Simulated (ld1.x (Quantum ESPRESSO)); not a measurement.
**Pseudopotential generation for Ti: RRKJ, BLYP**

Task: generate the file, and judge it by its errors in other configurations, its logarithmic derivatives, its ghosts and its cutoff.

Program: ld1.x (Quantum ESPRESSO) 7.5. Reference atom: BLYP, scalar-relativistic, spherical and spin-unpolarised. All values are calculated.

### Step 1. The design

The settings as typed:

```json
{"element": "titanium (Ti, Z = 22)", "type": "norm-conserving RRKJ (Kleinman–Bylander form)", "frozen core": "[Ne]", "valence charge": "12", "reference configuration": "3s2 3p6 3d2 4s1.5 4p0 (charge +0.5)", "partial waves": "3p (bound): rc 1.35 bohr; 3d (bound): rc 1.50 bohr; 3s (bound): rc 1.50 bohr", "occupied shells without a wave": "4s", "local potential": "the s channel", "core correction": "a·sin(br)/r model core inside 1.05 bohr"}
```

### Step 2. Generation

Contents of Ti.in:

```
 &input
   title='Ti', zed=22., rel=1, dft='BLYP', iswitch=3,
   config='[Ar] 3d2 4s1.5 4p0',
   nld=3, rlderiv=1.65, eminld=-7.0, emaxld=5.0, deld=0.02
 /
 &inputp
   pseudotype=2, tm=.false., rho0=0.02, lloc=0,
   nlcc=.true., rcore=1.05,
   file_pseudopw='Ti.UPF', file_wfcaegen='ae.wfc', file_wfcncgen='nc.wfc', file_beta='beta', file_chi='chi'
 /
3
3P  2  1   6.00   0.00  1.35  1.35  0.0
3D  3  2   2.00   0.00  1.50  1.50  0.0
3S  1  0   2.00   0.00  1.50  1.50  0.0
 &test
   configts(1)='3s2 3p6 3d2 4s1.5 4p0'
 /
```

On the command line:

```
$ ld1.x < Ti.in > Ti.out
```

Output in Ti.out (without the banner and most projector matrices):

```text
     Program LD1 v.7.5
     --------------------------- All-electron run ----------------------------

     Ti
     scalar relativistic calculation

     atomic number is 22.00
     dft =BLYP   lsd =0 sic =0 latt =0  beta=0.20 tr2=1.0E-14
     Exchange-correlation= BLYP
                           (   1   3   1   3   0   0   0)
     mesh =1177 r(mesh) = 100.37945 a.u. xmin = -7.00 dx = 0.01250
     1 Ry =  13.60569312 eV, c = 137.03599908

     n l     nl                  e(Ry)          e(Ha)          e(eV)
     1 0     1S 1( 2.00)      -358.2561      -179.1281     -4874.3229
     2 0     2S 1( 2.00)       -39.7132       -19.8566      -540.3257
     2 1     2P 1( 6.00)       -32.9172       -16.4586      -447.8613
     3 0     3S 1( 2.00)        -4.8377        -2.4189       -65.8207
     3 1     3P 1( 6.00)        -3.0959        -1.5480       -42.1222
     3 2     3D 1( 2.00)        -0.5550        -0.2775        -7.5517
     4 0     4S 1( 1.50)        -0.5329        -0.2665        -7.2510
     4 1     4P 1( 0.00)        -0.2826        -0.1413        -3.8449

     final scf error:  2.2E-15 reached in  31 iterations

     Etot =   -1707.456426 Ry,    -853.728213 Ha,  -23231.128157 eV

     Ekin =    1721.938404 Ry,     860.969202 Ha,   23428.165502 eV
     Encl =   -4053.514271 Ry,   -2026.757136 Ha,  -55150.871248 eV
     Eh   =     708.353959 Ry,     354.176979 Ha,    9637.646582 eV
     Exc  =     -84.234517 Ry,     -42.117259 Ha,   -1146.068993 eV

     normalization and overlap integrals

     s(1S/1S) =  1.000000  <r> =   0.0696  <r2> =    0.0065  r(max) =   0.0455
     s(2S/2S) =  1.000000  <r> =   0.3251  <r2> =    0.1250  r(max) =   0.2682
     s(2P/2P) =  1.000000  <r> =   0.2899  <r2> =    0.1037  r(max) =   0.2196
     s(3S/3S) =  1.000000  <r> =   1.0072  <r2> =    1.1713  r(max) =   0.8685
     s(3P/3P) =  1.000000  <r> =   1.0865  <r2> =    1.3930  r(max) =   0.9016
     s(3D/3D) =  1.000000  <r> =   1.5699  <r2> =    3.2941  r(max) =   0.9719
     s(4S/4S) =  1.000000  <r> =   3.3273  <r2> =   12.6889  r(max) =   2.8122
     s(4P/4P) =  1.000000  <r> =   4.3188  <r2> =   21.5959  r(max) =   3.5660

     ------------------------ End of All-electron run ------------------------

     --------------------- Generating NC pseudopotential ---------------------

      Generating local pot.: lloc=0, matching radius rcloc =   1.5000

      Computing core charge for nlcc:

       r > 1.06 : true rho core
       r < 1.06 : rho core = a sin(br)/r    a=   0.21  b=   2.73

      Integrated core pseudo-charge :   1.53

      Wfc   3P  rcut= 1.362  Estimated cut-off energy=       96.67 Ry
      This function has    0 nodes for 0 < r <    1.362

      Wfc   3D  rcut= 1.505  Estimated cut-off energy=      102.49 Ry
      This function has    0 nodes for 0 < r <    1.505

     ------------------- End of pseudopotential generation -------------------

     [... the all-electron block is printed once more ...]


     Computing logarithmic derivative in   1.65322
     Message from routine run_pseudo:
     Warning: convergence not achieved
     Computing logarithmic derivative in   1.65322
     Computing the partial wave expansion
       no projector for channel:   0
     R is outside the sphere for l=    1 j= 0.00
     R is outside the sphere for l=    2 j= 0.00

     ---------------------- Testing the pseudopotential ----------------------

     Ti
     scalar relativistic calculation

     atomic number is 22.00   valence charge is 12.00
     dft =BLYP   lsd =0 sic =0 latt =0  beta=0.20 tr2=1.0E-14
     mesh =1177 r(mesh) = 100.37945 xmin = -7.00 dx = 0.01250

     n l     nl             e AE (Ry)        e PS (Ry)    De AE-PS (Ry)
     1 0     3S   1( 2.00)       -4.83773       -4.83774        0.00000
     2 1     3P   1( 6.00)       -3.09592       -3.09593        0.00000
     3 2     3D   1( 2.00)       -0.55504       -0.55504        0.00000
     2 0     4S   1( 1.50)       -0.53294       -0.56908        0.03614  !
     3 1     4P   1( 0.00)       -0.28260       -0.28833        0.00573  !

     eps = 1.1E-12  iter =201

     Etot =   -1707.456426 Ry,    -853.728213 Ha,  -23231.128157 eV
     Etotps =  -117.111033 Ry,     -58.555516 Ha,   -1593.376770 eV

     Ekin =      46.928338 Ry,      23.464169 Ha,     638.492563 eV
     Encl =    -227.459291 Ry,    -113.729646 Ha,   -3094.741314 eV
     Ehrt =      90.374207 Ry,      45.187103 Ha,    1229.603726 eV
     Ecxc =     -14.738614 Ry,      -7.369307 Ha,    -200.529062 eV
     (Ecc =      -0.444533 Ry,      -0.222267 Ha,      -6.048180 eV)
     Epseu=     -12.215672 Ry,      -6.107836 Ha,    -166.202683 eV

     ---------------------- End of pseudopotential test ----------------------
```

Wall time 4.1 s (1 thread, shared host). (Generation and the later configuration tests together.)

Partial waves on a coarse radial grid (AE all-electron, PS pseudo):

```
r (bohr)    3s AE   3s PS
   0.075   0.1292  0.1163
   0.150  -0.4074  0.2318
   0.225  -0.5826  0.3456
   0.300  -0.4299  0.4570
   0.375  -0.1175  0.5649
   0.450   0.2284  0.6679
   0.525   0.5380  0.7641
   0.600   0.7816  0.8510
   0.675   0.9530  0.9252
   0.750   1.0572  0.9830
   0.825   1.1050  1.0210
   0.900   1.1085  1.0363
   0.975   1.0795  1.0279
   1.050   1.0282  0.9970
   1.125   0.9627  0.9470
   1.200   0.8893  0.8831
   1.275   0.8127  0.8109
   1.350   0.7362  0.7359
   1.425   0.6621  0.6621
   1.500   0.5919  0.5919
   1.575   0.5264  0.5264
   1.650   0.4662  0.4662
   1.725   0.4113  0.4113
   1.800   0.3618  0.3618
   1.875   0.3173  0.3173
   1.950   0.2776  0.2776
```

(Part 1 of 2 ends here.)
